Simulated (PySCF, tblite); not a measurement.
# C4H10AlBr3O: NMR shieldings, part 3 of 3

tblite 0.8.0 and PySCF 2.14.0. Atoms count from 0. Earlier steps stand in the parts before.

## 8. NMR shieldings: BHandHLYP/pcSseg-1 Br:us-x2c-TZVPall-2c (BHandHLYP), spin–orbit

Job settings and geometry (Å):

```
{"job": {"kind": "hnmr", "xc": "BHandHLYP", "basis": {"default": "pcSseg-1", "Br": "us-x2c-TZVPall-2c"}, "rel": "so"}, "charge": 0, "multiplicity": 1}
C      2.048036     0.244496     0.966871
C      1.261761    -0.424103    -0.131107
O     -0.058239     0.154902    -0.269646
C     -1.107016    -0.456380     0.522115
C     -1.717725    -1.631961    -0.192671
Al    -0.405386     1.880403    -1.025341
Br     1.475644     2.292794    -2.229907
Br    -0.710054     3.147197     0.842180
Br    -2.301186     1.536929    -2.228883
H      3.034895    -0.234346     1.050867
H      2.204737     1.309162     0.740953
H      1.544125     0.165274     1.941236
H      1.743578    -0.298019    -1.109518
H      1.116989    -1.499648     0.045722
H     -0.668691    -0.722027     1.496050
H     -1.844122     0.339148     0.703246
H     -0.980379    -2.424617    -0.388260
H     -2.516982    -2.060675     0.429744
H     -2.155268    -1.308951    -1.147663
```

Level: BHandHLYP/pcSseg-1 Br:us-x2c-TZVPall-2c GIAO NMR shielding, X2C with spin-orbit coupling, screened-nuclear two-electron part, Gaussian nuclei, gas phase.

The program printed:

```text
spin-free SCF
coarse grid: 78968 points
cycle   1  E = -8295.3416742201  dE =  7.119e-01  |g| = 5.547e-01  |ddm| = 3.958e+00
cycle   2  E = -8295.3724076107  dE = -3.073e-02  |g| = 4.552e-01  |ddm| = 8.284e-01
cycle   3  E = -8295.4137399337  dE = -4.133e-02  |g| = 8.560e-02  |ddm| = 3.617e-01
cycle   4  E = -8295.4147272444  dE = -9.873e-04  |g| = 2.112e-02  |ddm| = 5.282e-02
cycle   5  E = -8295.4148090633  dE = -8.182e-05  |g| = 1.115e-02  |ddm| = 2.414e-02
cycle   6  E = -8295.4148305371  dE = -2.147e-05  |g| = 1.475e-03  |ddm| = 7.806e-03
cycle   7  E = -8295.4148310018  dE = -4.647e-07  |g| = 6.577e-04  |ddm| = 1.835e-03
final grid: 160872 points
cycle   8  E = -8295.4147864142  dE = -1.227e-07  |g| = 6.963e-04  |ddm| = 2.154e-03
cycle   9  E = -8295.4147863983  dE =  1.592e-08  |g| = 7.636e-04  |ddm| = 1.204e-03
cycle  10  E = -8295.4147865324  dE = -1.341e-07  |g| = 6.453e-05  |ddm| = 6.217e-04
cycle  11  E = -8295.4147865332  dE = -7.476e-10  |g| = 1.350e-05  |ddm| = 4.689e-05
converged SCF energy = -8295.4147865332
two-component SCF
cycle   1  E = -8295.2188118865  dE = -8.295e+03  |FDS-SDF| = 1.552e+01
cycle   2  E = -8295.6395343637  dE = -4.207e-01  |FDS-SDF| = 3.191e-01
cycle   3  E = -8295.6404067493  dE = -8.724e-04  |FDS-SDF| = 1.179e-02
cycle   4  E = -8295.6404533818  dE = -4.663e-05  |FDS-SDF| = 2.802e-03
cycle   5  E = -8295.6404608184  dE = -7.437e-06  |FDS-SDF| = 1.249e-03
cycle   6  E = -8295.6404616400  dE = -8.216e-07  |FDS-SDF| = 4.229e-04
cycle   7  E = -8295.6404617841  dE = -1.441e-07  |FDS-SDF| = 7.359e-05
cycle   8  E = -8295.6404617871  dE = -3.063e-09  |FDS-SDF| = 4.379e-05
converged, E = -8295.6404617871

Field gradients (au) and densities at the nuclei (bohr^-3)
atom        Vxx        Vyy        Vzz        centre      nuclear mean
  0 C     -0.0178    -0.0617     0.0795        114.475        114.475
  1 C     -0.2669    -0.3400     0.6069        114.497        114.497
  2 O      0.4019     1.6649    -2.0668        282.113        282.112
  3 C     -0.2752    -0.3232     0.5984        114.499        114.499
  4 C     -0.0100    -0.0705     0.0805        114.474        114.474
  5 Al    -0.1569    -0.1675     0.3245       1260.605       1260.591
  6 Br    -1.4522    -1.7369     3.1892      39230.551      39202.154
  7 Br    -1.4671    -1.6856     3.1527      39230.545      39202.148
  8 Br    -1.4426    -1.7482     3.1908      39230.552      39202.156
  9 H     -0.1385    -0.1502     0.2887          0.382          0.382
 10 H     -0.1338    -0.1476     0.2814          0.381          0.381
 11 H     -0.1374    -0.1509     0.2883          0.385          0.385
 12 H     -0.1221    -0.1485     0.2706          0.387          0.387
 13 H     -0.1220    -0.1537     0.2757          0.393          0.393
 14 H     -0.1219    -0.1525     0.2744          0.392          0.392
 15 H     -0.1128    -0.1532     0.2660          0.388          0.388
 16 H     -0.1378    -0.1510     0.2888          0.386          0.386
 17 H     -0.1384    -0.1501     0.2885          0.382          0.382
 18 H     -0.1368    -0.1453     0.2821          0.380          0.380
without picture change
  6 Br                           3.2932                     59955.172
  7 Br                           3.2556                     59955.163
  8 Br                           3.2947                     59955.175

Core orbital energies (eV)
atom   shell        mean    spread
  5 Al 1s        -1555.660   0.000
  5 Al 2s         -122.601   0.000
  5 Al 2p1/2       -80.744   0.000
  5 Al 2p3/2       -80.287   0.022
  6 Br 1s       -13430.778   0.000
  6 Br 2s        -1778.126   0.000
  6 Br 3s         -256.349   0.000
  6 Br 4s          -23.869   0.000
  6 Br 2p1/2     -1598.014   0.000
  6 Br 2p3/2     -1550.427   0.020
  6 Br 3p1/2      -192.919   0.000
  6 Br 3p3/2      -185.855   0.074
  6 Br 3d3/2       -75.743   0.098
  6 Br 3d5/2       -74.661   0.129
  7 Br 1s       -13430.657   0.000
  7 Br 2s        -1778.005   0.000
  7 Br 3s         -256.227   0.000
  7 Br 4s          -23.742   0.000
  7 Br 2p1/2     -1597.893   0.000
  7 Br 2p3/2     -1550.306   0.020
  7 Br 3p1/2      -192.798   0.000
  7 Br 3p3/2      -185.734   0.073
  7 Br 3d3/2       -75.622   0.097
  7 Br 3d5/2       -74.539   0.127
  8 Br 1s       -13430.680   0.000
  8 Br 2s        -1778.028   0.000
  8 Br 3s         -256.251   0.000
  8 Br 4s          -23.776   0.000
  8 Br 2p1/2     -1597.916   0.000
  8 Br 2p3/2     -1550.330   0.020
  8 Br 3p1/2      -192.821   0.000
  8 Br 3p3/2      -185.757   0.074
  8 Br 3d3/2       -75.645   0.098
  8 Br 3d5/2       -74.563   0.129

Shielding tensors (ppm)
atom      isotropic    diamagn.    paramagn.     s11        s22        s33       span
  0 C       169.72      247.89      -78.17     153.22     174.15     181.81      28.59
  1 C       115.36      246.37     -131.01      81.45      95.33     169.30      87.85
  2 O       285.69      409.38     -123.69     249.38     287.43     320.25      70.87
  3 C       116.54      246.76     -130.22      83.00     100.02     166.61      83.60
  4 C       170.17      247.14      -76.97     152.38     173.33     184.81      32.43
  5 Al      466.95      780.80     -313.85     429.37     478.33     493.15      63.78
  6 Br     3006.05     2990.81       15.24    2863.11    2927.93    3227.11     364.01
  7 Br     2978.14     2991.08      -12.93    2813.87    2895.04    3225.52     411.65
  8 Br     2984.89     2990.76       -5.87    2843.04    2885.43    3226.21     383.17
  9 H        30.47       27.94        2.53      26.03      26.11      39.27      13.24
 10 H        29.24       29.98       -0.74      24.38      30.51      32.82       8.44
 11 H        29.92       30.96       -1.04      26.02      28.71      35.03       9.00
 12 H        26.54       31.38       -4.85      21.70      27.75      30.16       8.46
 13 H        27.89       32.72       -4.83      21.73      28.32      33.62      11.89
 14 H        27.93       32.88       -4.95      22.81      27.91      33.06      10.24
 15 H        26.82       31.95       -5.13      22.04      28.12      30.29       8.25
 16 H        29.99       30.53       -0.54      25.05      28.95      35.96      10.91
 17 H        30.42       27.86        2.56      25.99      26.35      38.93      12.95
 18 H        29.21       29.76       -0.55      22.45      31.04      34.13      11.68
```

Wall time 20 min (2 threads of Arm Neoverse V1, shared host); peak memory 3.3 GiB.

In short:

```tsv
quantity	value
energy from spin-orbit coupling	-0.2257 Eh
```

## 9. Shieldings side by side

```tsv
run	Br7	Br8	Br6	O2	Al5	C3	C1	time
step 5, PBE/pcSseg-1 Br:us-x2c-TZVPall-2c (PBE), spin–orbit	2848.2	2860.9	2888.1	259.1	454.4	109.4	108.3	4.2 min
step 6, KT2/pcSseg-1 Br:us-x2c-TZVPall-2c (KT2), spin–orbit	2847.5	2862.1	2890.4	258.1	467.6	113.8	112.5	4.2 min
step 7, B3LYP/pcSseg-1 Br:us-x2c-TZVPall-2c (B3LYP), spin–orbit	2903.4	2912.3	2937.2	268.5	456.1	109.4	108.2	18 min
step 8, BHandHLYP/pcSseg-1 Br:us-x2c-TZVPall-2c (BHandHLYP), spin–orbit	2978.1	2984.9	3006.1	285.7	466.9	116.5	115.4	20 min
```

## 10. Results

What follows sums up all 3 parts.

| quantity | value |
| --- | --- |
| strongest single infrared mode (GFN2-xTB) | 501 cm⁻¹, 96 km/mol |
| zero-point energy (GFN2-xTB) | 87.3 kcal/mol |
| point group | C1 |
| rotational constants (main isotopes) | 0.43, 0.38, 0.36 GHz |
| energy from spin-orbit coupling (step 5, PBE/pcSseg-1 Br:us-x2c-TZVPall-2c (PBE), spin–orbit) | -0.2267 Eh |
| shieldings (step 5, PBE/pcSseg-1 Br:us-x2c-TZVPall-2c (PBE), spin–orbit) | C0 165.7, C1 108.3, O2 259.1, C3 109.4, C4 166.3, Al5 454.4, Br6 2888.1, Br7 2848.2, Br8 2860.9 ppm |
| energy from spin-orbit coupling (step 6, KT2/pcSseg-1 Br:us-x2c-TZVPall-2c (KT2), spin–orbit) | -0.2268 Eh |
| shieldings (step 6, KT2/pcSseg-1 Br:us-x2c-TZVPall-2c (KT2), spin–orbit) | C0 168.1, C1 112.5, O2 258.1, C3 113.8, C4 168.6, Al5 467.6, Br6 2890.4, Br7 2847.5, Br8 2862.1 ppm |
| energy from spin-orbit coupling (step 7, B3LYP/pcSseg-1 Br:us-x2c-TZVPall-2c (B3LYP), spin–orbit) | -0.2266 Eh |
| shieldings (step 7, B3LYP/pcSseg-1 Br:us-x2c-TZVPall-2c (B3LYP), spin–orbit) | C0 164.7, C1 108.2, O2 268.5, C3 109.4, C4 165.2, Al5 456.1, Br6 2937.2, Br7 2903.4, Br8 2912.3 ppm |
| energy from spin-orbit coupling (step 8, BHandHLYP/pcSseg-1 Br:us-x2c-TZVPall-2c (BHandHLYP), spin–orbit) | -0.2257 Eh |
| shieldings (step 8, BHandHLYP/pcSseg-1 Br:us-x2c-TZVPall-2c (BHandHLYP), spin–orbit) | C0 169.7, C1 115.4, O2 285.7, C3 116.5, C4 170.2, Al5 466.9, Br6 3006.1, Br7 2978.1, Br8 2984.9 ppm |

**Reading.** No mode is imaginary among the 51: a minimum at this level. The strongest single mode, at 501 cm⁻¹, moves mainly Al5. GFN2-xTB is a fitted tight-binding method: band positions and strengths are rough. Its intensities can rank the bands wrongly. The optimisation took 9 steps and gained 0.200 eV; among the close pairs (by a distance rule), O2–C3 changed most, from 1.403 to 1.449 Å (PBE0/def2-SVP). No frequency check was run at this level, so the end point may be a saddle. In step 5, Br7 has the widest tensor, 506 ppm. Br7 moves most between the runs, by 131 ppm; the labels say what changes from run to run.
